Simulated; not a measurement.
# InAs (wurtzite): the structure under pressure, part 4 of 4

Aim: for InAs (wurtzite), follow the structure under pressure.

DFT LDA, scalar-relativistic, plane waves, PAW. Earlier steps stand in the parts before.

### Step 6. Cell and atoms relaxed at 12 GPa

It takes the final geometry of step 5.

Input file input.yaml:

```yaml
crystal:
  lattice:
    - [4.0859719625, 0.0, 0.0]
    - [-2.0429859813, 3.5385555187, 0.0]
    - [0.0, 0.0, 6.7414334978]
  atoms:
    - { symbol: In, position: [0.3333333333, 0.6666666667, 0.0009900656] }
    - { symbol: In, position: [0.6666666667, 0.3333333333, 0.5009900656] }
    - { symbol: As, position: [0.3333333333, 0.6666666667, 0.3740099344] }
    - { symbol: As, position: [0.6666666667, 0.3333333333, 0.8740099344] }
scf:
  occupations: { method: gaussian, width: 0.02 }
output:
  forces: true
  stress: true
  eigenvalues: true
hamiltonian:
  xc: lda
basis:
  ecutwfc: 500
kpoints:
  mp_grid: { grid: [12, 12, 8] }
relax:
  f_tol: 0.002
  max_steps: 60
  cell: { stress_tol: 0.02, p_target: 12 }
```

Run with:

```sh
dft run input.yaml --threads 4 --pin off --max-ram 10240MiB --backend cpu --events-out ev --progress --plain --runs-dir out
```

Log:

```text
Warning: RAYON_NUM_THREADS=4 ignored (pool sized by the plan → 4); use --threads N
Engine: dft, aarch64-unknown-linux-gnu
Pseudopotentials: kind: paw
Pseudopotential: In, paw, valence charge 13, recommended cutoff 420 eV (normal), In.paw
Pseudopotential: As, paw, valence charge 15, recommended cutoff 420 eV (normal), As.paw
Functional definition: SPW92
  exchange = slater_x
  correlation = pw_c
Crystal: 4 atoms, lattice volume = 97.471 Å³
Basis set: ecut = 500 eV, 2539 PW (Γ)
Bands: 34, of which v1, the nominal top of the filled ones, is band 28 counted from 1 (27 counted from 0)
Symmetry: 12 space group operations
Space group: P63mc (ITA 186), of the structure as read, at distance tolerance 4.6e-5 Å
k-points: 95 of 1152 (time reversal used)
Non-local potential: In, projectors of the file, l = 0: 2, l = 1: 2, l = 2: 2, l = 3: 2
Non-local potential: As, projectors of the file, l = 0: 2, l = 1: 2, l = 2: 3, l = 3: 1
PAW form: soft (Blöchl's): semilocal exchange-correlation on the pseudo side does not see the compensation charge
PAW frozen core: In, regenerated for the run's functional, and the local potential with it (the file was generated under x = pbe(κ = 0.804, μ = 0.2195149727645171), c = pbe(β = 0.06672455060314922))
PAW frozen core: As, regenerated for the run's functional, and the local potential with it (the file was generated under x = pbe(κ = 0.804, μ = 0.2195149727645171), c = pbe(β = 0.06672455060314922))
PAW one-centre angular grid: In, 590 points (default); XC on 64 Gauss nodes
PAW one-centre angular grid: As, 590 points (default); XC on 64 Gauss nodes
Initial density: superposition of atomic densities (neutral atoms: chi_scale 0, normalization atom), corrected by the library's trained network
Initial wavefunctions: pseudopotential atomic-orbital guess
Functional: x = slater, c = lda
SCF iter   1: F=—  HF=-20462.173836 eV  |F-HF|=—  |Δ(HF+E_count)|=         —  Δρ=7.06e-3  dr2=3.02e-2  ethr=1.77e-3  ⟨swp⟩=7.2  Hψ=14712  notcnv=0
preconditioner: auto → Resta (q_TF=auto, 2.488 Å⁻¹)  ε∞=3.5  [insulator: Δε(μ)=0.214 eV  Ē_g=14.387 eV  σ=0.020 eV  W_gap=1.00  n_scr=22 (ndim 8)  ℏωp=22.6 eV  f_vac=0.066  D(μ)=0.00/eV (n_scr^D=0)  ε∞_Penn≈3.5]
SCF iter   2: F=—  HF=-20462.163023 eV  |F-HF|=—  |Δ(HF+E_count)|=   1.08e-2  Δρ=2.93e-3  dr2=5.43e-3  ethr=5.38e-5  ⟨swp⟩=2.1  Hψ=6133  notcnv=0  defer=138
SCF iter   3: F=—  HF=-20462.161601 eV  |F-HF|=—  |Δ(HF+E_count)|=   1.42e-3  Δρ=7.27e-4  dr2=3.98e-4  ethr=9.70e-6  ⟨swp⟩=3.0  Hψ=5213  notcnv=0  defer=138
SCF iter   4: F=—  HF=-20462.161558 eV  |F-HF|=—  |Δ(HF+E_count)|=   4.36e-5  Δρ=1.65e-4  dr2=2.42e-5  ethr=7.12e-7  ⟨swp⟩=3.0  Hψ=5752  notcnv=0  defer=138
SCF iter   5: F=—  HF=-20462.161558 eV  |F-HF|=—  |Δ(HF+E_count)|=   6.30e-7  Δρ=5.68e-5  dr2=3.55e-6  ethr=4.32e-8  ⟨swp⟩=2.0  Hψ=5752  notcnv=0  defer=138
SCF iter   6: F=—  HF=-20462.161559 eV  |F-HF|=—  |Δ(HF+E_count)|=   8.38e-7  Δρ=1.16e-5  dr2=1.96e-7  ethr=6.34e-9  ⟨swp⟩=2.7  Hψ=5870  notcnv=0  defer=138
SCF iter   7: F=-20462.161559 eV  HF=-20462.161559 eV  |F-HF|=2.08e-9  |Δ(HF+E_count)|=   7.78e-8  Δρ=1.92e-6  dr2=4.66e-9  ethr=1.79e-10  ⟨swp⟩=8.4  Hψ=12233  notcnv=0
SCF 1 converged in 7 iterations: F = -20462.161559 eV  dr2 = 4.66e-9
relax step   1: F+E_penalty+E_count = -20462.16155927 eV  Δ(F+E_penalty+E_count) = +0.000e0 eV  max|allowed force component| = 1.319e-5 eV/Å  Δτ_max = 0.0000 Å  P = +8.999 GPa  Ω = 97.471 Å³  (7 SCF iters, dr2 threshold 1.00e-7 eV, accepted)
Crystal: 4 atoms, lattice volume = 92.921 Å³
Basis set: ecut = 500 eV, 2359 PW (Γ)
Initial density: handed on by an earlier stage of this run
Initial wavefunctions: those handed on with the density
iter 1 solved again at ethr=1.04e-5 eV; its pass at ethr=3.10e-3 eV (dr2=5.84e-3 eV) is discarded
SCF iter   1: F=—  HF=-20461.836461 eV  |F-HF|=—  |Δ(HF+E_count)|=         —  Δρ=2.09e-3  dr2=5.83e-3  ethr=1.04e-5  ⟨swp⟩=2.2  Hψ=17349  notcnv=0
preconditioner: auto → Resta (q_TF=auto, 2.507 Å⁻¹)  ε∞=3.5  [insulator: Δε(μ)=0.494 eV  Ē_g=14.660 eV  σ=0.020 eV  W_gap=1.00  n_scr=22 (ndim 8)  ℏωp=23.1 eV  f_vac=0.045  D(μ)=0.00/eV (n_scr^D=0)  ε∞_Penn≈3.5]
SCF iter   2: F=—  HF=-20461.834981 eV  |F-HF|=—  |Δ(HF+E_count)|=   1.48e-3  Δρ=1.12e-3  dr2=1.48e-3  ethr=1.04e-5  ⟨swp⟩=2.0  Hψ=4279  notcnv=0
SCF iter   3: F=—  HF=-20461.834686 eV  |F-HF|=—  |Δ(HF+E_count)|=   2.95e-4  Δρ=2.73e-4  dr2=1.12e-4  ethr=2.65e-6  ⟨swp⟩=3.0  Hψ=6145  notcnv=0
SCF iter   4: F=—  HF=-20461.834650 eV  |F-HF|=—  |Δ(HF+E_count)|=   3.54e-5  Δρ=1.16e-4  dr2=1.74e-5  ethr=2.00e-7  ⟨swp⟩=2.0  Hψ=5890  notcnv=0
SCF iter   5: F=—  HF=-20461.834652 eV  |F-HF|=—  |Δ(HF+E_count)|=   2.32e-6  Δρ=2.40e-5  dr2=6.54e-7  ethr=3.11e-8  ⟨swp⟩=2.6  Hψ=3944  notcnv=0
SCF iter   6: F=-20461.834653 eV  HF=-20461.834653 eV  |F-HF|=9.02e-9  |Δ(HF+E_count)|=   2.47e-7  Δρ=7.59e-6  dr2=4.32e-8  ethr=7.14e-10  ⟨swp⟩=5.5  Hψ=12829  notcnv=0
SCF 2 converged in 6 iterations: F = -20461.834653 eV  dr2 = 4.32e-8
relax step   2: F+E_penalty+E_count = -20461.83465269 eV  Δ(F+E_penalty+E_count) = +3.269e-1 eV  max|allowed force component| = 1.132e-2 eV/Å  Δτ_max = 0.0012 Å  P = +14.258 GPa  Ω = 92.921 Å³  energy of the carried Pulay correction = +2.890e-4 eV  (6 SCF iters, dr2 threshold 4.00e-7 eV, accepted)
Crystal: 4 atoms, lattice volume = 94.818 Å³
Basis set: ecut = 500 eV, 2419 PW (Γ)
iter 1 solved again at ethr=2.03e-6 eV; its pass at ethr=3.10e-3 eV (dr2=1.13e-3 eV) is discarded
SCF iter   1: F=—  HF=-20461.989580 eV  |F-HF|=—  |Δ(HF+E_count)|=         —  Δρ=9.07e-4  dr2=1.14e-3  ethr=2.03e-6  ⟨swp⟩=2.1  Hψ=18156  notcnv=0
preconditioner: auto → Resta (q_TF=auto, 2.499 Å⁻¹)  ε∞=3.5  [insulator: Δε(μ)=0.369 eV  Ē_g=14.572 eV  σ=0.020 eV  W_gap=1.00  n_scr=22 (ndim 8)  ℏωp=22.9 eV  f_vac=0.054  D(μ)=0.00/eV (n_scr^D=0)  ε∞_Penn≈3.5]
SCF iter   2: F=—  HF=-20461.989294 eV  |F-HF|=—  |Δ(HF+E_count)|=   2.86e-4  Δρ=4.83e-4  dr2=2.81e-4  ethr=2.03e-6  ⟨swp⟩=2.0  Hψ=3773  notcnv=0
SCF iter   3: F=—  HF=-20461.989244 eV  |F-HF|=—  |Δ(HF+E_count)|=   5.04e-5  Δρ=1.26e-4  dr2=2.49e-5  ethr=5.01e-7  ⟨swp⟩=2.1  Hψ=5742  notcnv=0
SCF iter   4: F=—  HF=-20461.989236 eV  |F-HF|=—  |Δ(HF+E_count)|=   7.88e-6  Δρ=5.37e-5  dr2=3.75e-6  ethr=4.44e-8  ⟨swp⟩=2.0  Hψ=5890  notcnv=0
SCF iter   5: F=-20461.989236 eV  HF=-20461.989236 eV  |F-HF|=8.83e-9  |Δ(HF+E_count)|=   5.54e-7  Δρ=1.20e-5  dr2=1.63e-7  ethr=7.14e-10  ⟨swp⟩=3.6  Hψ=11748  notcnv=0
the search or the solves at the SCF's close seem to have found levels that the self-consistency loop had missed (the run counts 2). By its estimate they hold under 1e-12 electrons; where the run keeps them, the occupations were computed again with them
SCF 3 converged in 5 iterations: F = -20461.989236 eV  dr2 = 1.63e-7
relax step   3: F+E_penalty+E_count = -20461.98923643 eV  Δ(F+E_penalty+E_count) = -1.546e-1 eV  max|allowed force component| = 2.622e-3 eV/Å  Δτ_max = 0.0004 Å  P = +11.906 GPa  Ω = 94.818 Å³  energy of the carried Pulay correction = +1.668e-4 eV  (5 SCF iters, dr2 threshold 4.00e-7 eV, accepted)
Crystal: 4 atoms, lattice volume = 94.740 Å³
iter 1 solved again at ethr=3.35e-9 eV; its pass at ethr=3.10e-3 eV (dr2=1.87e-6 eV) is discarded
SCF iter   1: F=—  HF=-20461.983445 eV  |F-HF|=—  |Δ(HF+E_count)|=         —  Δρ=4.13e-5  dr2=1.93e-6  ethr=3.35e-9  ⟨swp⟩=3.1  Hψ=16382  notcnv=0
preconditioner: auto → Resta (q_TF=auto, 2.499 Å⁻¹)  ε∞=3.5  [insulator: Δε(μ)=0.378 eV  Ē_g=14.572 eV  σ=0.020 eV  W_gap=1.00  n_scr=22 (ndim 8)  ℏωp=22.9 eV  f_vac=0.053  D(μ)=0.00/eV (n_scr^D=0)  ε∞_Penn≈3.5]
SCF iter   2: F=—  HF=-20461.983444 eV  |F-HF|=—  |Δ(HF+E_count)|=   4.97e-7  Δρ=2.15e-5  dr2=4.06e-7  ethr=3.35e-9  ⟨swp⟩=2.1  Hψ=3934  notcnv=0
SCF iter   3: F=-20461.983444 eV  HF=-20461.983444 eV  |F-HF|=2.32e-8  |Δ(HF+E_count)|=   8.86e-8  Δρ=5.17e-6  dr2=2.72e-8  ethr=5.22e-11  ⟨swp⟩=4.1  Hψ=13739  notcnv=0
SCF 4 converged in 3 iterations: F = -20461.983444 eV  dr2 = 2.72e-8
relax step   4: F+E_penalty+E_count = -20461.98344437 eV  Δ(F+E_penalty+E_count) = +5.792e-3 eV  max|allowed force component| = 9.506e-4 eV/Å  Δτ_max = 0.0001 Å  P = +11.997 GPa  Ω = 94.740 Å³  energy of the carried Pulay correction = +1.717e-4 eV  (3 SCF iters, dr2 threshold 2.93e-8 eV, accepted)
Initial wavefunctions: pseudopotential atomic-orbital guess (no wavefunctions were taken with the density)
iter 1 solved again at ethr=4.48e-8 eV; its pass at ethr=3.10e-3 eV (dr2=2.51e-5 eV) is discarded
SCF iter   1: F=—  HF=-20461.983278 eV  |F-HF|=—  |Δ(HF+E_count)|=         —  Δρ=1.42e-5  dr2=4.42e-8  ethr=4.48e-8  ⟨swp⟩=3.5  Hψ=22023  notcnv=0
SCF iter   2: F=—  HF=-20461.983278 eV  |F-HF|=—  |Δ(HF+E_count)|=   3.41e-7  Δρ=7.49e-6  dr2=1.36e-8  ethr=7.90e-11  ⟨swp⟩=2.3  Hψ=5953  notcnv=0
SCF iter   3: F=—  HF=-20461.983278 eV  |F-HF|=—  |Δ(HF+E_count)|=   5.65e-9  Δρ=2.79e-6  dr2=2.89e-9  ethr=2.43e-11  ⟨swp⟩=1.0  Hψ=3230  notcnv=0
SCF iter   4: F=—  HF=-20461.983278 eV  |F-HF|=—  |Δ(HF+E_count)|=  5.46e-10  Δρ=3.45e-7  dr2=8.77e-11  ethr=5.16e-12  ⟨swp⟩=2.0  Hψ=5890  notcnv=0
SCF iter   5: F=—  HF=-20461.983278 eV  |F-HF|=—  |Δ(HF+E_count)|=  1.46e-11  Δρ=1.16e-7  dr2=8.97e-12  ethr=1.00e-12  ⟨swp⟩=1.0  Hψ=3230  notcnv=0
SCF iter   6: F=-20461.983278 eV  HF=-20461.983278 eV  |F-HF|=1.09e-11  |Δ(HF+E_count)|=    0.00e0  Δρ=1.99e-8  dr2=3.62e-13  ethr=1.00e-12  ⟨swp⟩=5.2  Hψ=11536  notcnv=0
SCF 5 converged in 6 iterations: F = -20461.983278 eV  dr2 = 3.62e-13
relax step   5: F+E_penalty+E_count = -20461.98327795 eV  Δ(F+E_penalty+E_count) = +1.664e-4 eV  max|allowed force component| = 9.448e-4 eV/Å  Δτ_max = 0.0000 Å  P = +11.997 GPa  Ω = 94.740 Å³  stress off target by 7.03e-3 GPa  SCF on the basis re-selected at this cell (its energy is not comparable with the rows above)  (6 SCF iters)
basis re-selected at this cell: Δ(F+E_penalty+E_count) = +1.664e-4 eV, ΔP = -0.000 GPa vs the last step (what re-selecting the basis moved, of the pressure what is left beyond the Pulay correction that the steps carried, after the strain that the cell walked since its last selection, with what the two solves' SCF thresholds leave and, on support functions, any second-order correction that the steps lacked; it is no measure of the basis error at this ecutwfc). This SCF's stress stands 7.03e-3 GPa from its target on what of the cell is left free (relax.cell.stress_tol is 2.00e-2 GPa) and its largest allowed force component is 9.45e-4 eV/Å (relax.f_tol is 2.00e-3 eV/Å): within both
SCF converged after 6 iterations
Free energy (F): -20461.983278 eV
Harris-Foulkes:  -20461.983278 eV  (|F-HF|=1.09e-11)
Internal energy: -20461.983278 eV  (E = F + TS)
E sigma→0 (E₀):  -20461.983278 eV
Fermi energy:    10.060160 eV
--- Per-component energies (eV) ---
  E_band       = -539.499460
  E_kinetic    = 706.925196
  E_local      = -6162.617626  (includes V_loc(G=0)·N_el)
  E_nonlocal   = -589.364088
  E_hartree    = 3014.530302
  E_xc         = -589.878254
  E_vxc        = -367.695983  (∫ρ·V_xc dr)
  E_paw        = -11540.142142  (= ΣΔE_a)
  E_vpaw       = -155.807542  (= ΣTr[D̂ρ^β])
  E_aug_tail   = 0.000003  (compensation charges beyond the density's cutoff)
  E_ewald      = -5306.156201
  E_core_change = 4.719533  (= ΣΔE_core)
  E_smearing   = -0.000000  (= −TS)
  E_closure    = 0.000000  (closes the sum)
  Σ components = -20461.983278   (vs F -20461.983278, Δ=0.00e0)
--- Forces (eV/Å), atoms counted from 1 ---
  atom   1  In    -0.00000000    -0.00000000     0.00094493
  atom   2  In    -0.00000000     0.00000000     0.00094493
  atom   3  As     0.00000000    -0.00000000    -0.00094459
  atom   4  As    -0.00000000     0.00000000    -0.00094459
  max |Σ_I F_I| component: 6.72e-7 eV/Å
--- Stress (GPa, compression-positive) ---
       11.998868      -0.000000       0.000000
       -0.000000      11.998868      -0.000000
        0.000000      -0.000000      11.992968
  P = ⅓ Tr σ = 11.9969 GPa (119.969 kbar)
--- Band table (eV; the first three rows and the last of 95) ---
  k-point 0: bands = ["-25.6109", "-25.6106", "-25.6062", "-25.6062", "-25.6061", "-25.6061", "-25.5932", "-25.5932", "-25.5925", "-25.5925", "-5.2160", "-4.9828", "-4.9697", "-4.9697", "-4.9344", "-4.9344", "-4.7915", "-4.7915", "-4.7534", "-4.7534", "-3.2793", "-1.2662", "3.0211", "8.5481", "8.5481", "9.6523", "9.8707", "9.8707", "10.2489", "10.7672", "13.5673", "13.5673", "13.8591", "15.3776"]
  k-point 1: bands = ["-25.6109", "-25.6106", "-25.6062", "-25.6062", "-25.6062", "-25.6062", "-25.5932", "-25.5932", "-25.5925", "-25.5925", "-5.2085", "-4.9941", "-4.9687", "-4.9687", "-4.9361", "-4.9361", "-4.7897", "-4.7897", "-4.7546", "-4.7546", "-3.2250", "-1.3943", "3.2376", "8.5883", "8.5883", "8.8425", "9.8049", "9.8049", "10.8089", "10.9383", "13.6196", "13.6196", "13.7828", "15.2655"]
  k-point 2: bands = ["-25.6109", "-25.6106", "-25.6062", "-25.6062", "-25.6062", "-25.6062", "-25.5931", "-25.5931", "-25.5926", "-25.5926", "-5.1870", "-5.0246", "-4.9657", "-4.9657", "-4.9407", "-4.9407", "-4.7848", "-4.7848", "-4.7579", "-4.7579", "-3.0662", "-1.7118", "3.8179", "7.7575", "8.7060", "8.7060", "9.6277", "9.6277", "10.9329", "11.5330", "13.7697", "13.7697", "13.8247", "14.9863"]
  k-point 94: bands = ["-25.6103", "-25.6103", "-25.6063", "-25.6063", "-25.6063", "-25.6063", "-25.5926", "-25.5926", "-25.5924", "-25.5924", "-5.2509", "-5.2509", "-4.8934", "-4.8934", "-4.8891", "-4.8891", "-4.7821", "-4.7821", "-4.7787", "-4.7787", "-0.6443", "-0.6443", "3.2347", "3.2347", "5.7742", "5.7742", "7.9355", "7.9355", "12.0470", "12.0470", "14.2229", "14.2229", "15.8649", "15.8649"]
--- Relaxed structure (4 steps of the walk, 4 accepted, 1 SCFs on fresh bases) ---
  F+E_penalty+E_count = -20461.98327795 eV   max|allowed force component| = 9.448e-4 eV/Å   (the final SCF, on the basis selected at the relaxed cell)
  cell:  # Å, volume = 94.7404 Å³
    - [4.045406551798688, 2.8580946202728746e-11, 9.093572664522172e-18]
    - [-2.0227032759240964, 3.5034248424793826, -4.297197308625313e-18]
    - [1.5003459626667993e-17, 4.755013157516762e-19, 6.684671481058907]
  atoms:
    - { symbol: In, position: [0.33333333333333337, 0.6666666666666666, 0.0012326081944746031] }
    - { symbol: In, position: [0.6666666666666667, 0.33333333333333326, 0.5012326081944747] }
    - { symbol: As, position: [0.33333333333333337, 0.6666666666666666, 0.37376739180552526] }
    - { symbol: As, position: [0.6666666666666667, 0.33333333333333326, 0.8737673918055252] }
```

Wall time 54 s (4 threads of Arm Neoverse V1, shared host); peak memory 0.62 GiB.

Relaxation path:

| step | E - E(step 1) (eV/cell) | largest force component (eV/Å) | pressure (GPa) | volume (Å³) |
| --- | --- | --- | --- | --- |
| 1 | 0.0000 | 0.0000 | 9.00 | 97.47 |
| 2 | 0.3269 | 0.0113 | 14.26 | 92.92 |
| 3 | 0.1723 | 0.0026 | 11.91 | 94.82 |
| 4 | 0.1781 | 0.0010 | 12.00 | 94.74 |
| 5 | 0.1783 | 0.0009 | 12.00 | 94.74 |

Step 1 is the start. Step 5 repeats the geometry before it on a plane-wave basis chosen anew for that cell, so its energy need not be comparable with the rows above.

«Before» is this run's own start.

|  | before | after | change |
| --- | --- | --- | --- |
| a (Å) | 4.086 | 4.045 | -1.0 % |
| b (Å) | 4.086 | 4.045 | -1.0 % |
| c (Å) | 6.741 | 6.685 | -0.8 % |
| volume (Å³/atom) | 24.37 | 23.69 | -2.8 % |
| shortest distance (Å) | 2.510 | 2.486 | -0.9 % |
| space group (0.01 Å) | P6_3mc | P6_3mc | same |

The run keeps the 12 symmetry operations of the start, so it could not have lowered the symmetry.

### Step 7. Results

The summary covers parts 1 to 4.

| step | volume (Å³/atom) | pressure (GPa) | energy above the lowest (meV/atom) | gap on the mesh (eV) | time |
| --- | --- | --- | --- | --- | --- |
| 2 | 27.34 | 0.0 | 0.0 | 0.00 | 57 s |
| 3 | 26.13 | 3.0 | 10.8 | 0.00 | 61 s |
| 4 | 25.17 | 6.0 | 37.5 | 0.08 | 58 s |
| 5 | 24.37 | 9.0 | 74.7 | 0.24 | 68 s |
| 6 | 23.69 | 12.0 | 119.3 | 0.38 | 54 s |

| quantity | value |
| --- | --- |
| relaxed cell, step 2 | a = 4.250 Å, b = 4.250 Å, c = 6.989 Å, α = 90.00°, β = 90.00°, γ = 120.00° |

**Reading.** From 0 to 12 GPa the volume falls by 13.4 %, and the gap on the mesh goes from none (metal) to 0.38 eV. The space group stays P6_3mc, which the runs' symmetry holds.

These are semilocal Kohn-Sham gaps, which aren't the measured quantity. Such gaps usually fall short of the measured ones. Real InAs has a narrow gap, which semilocal functionals close or nearly close; near the undistorted cell a metallic reading is the functional's, not the solid's.
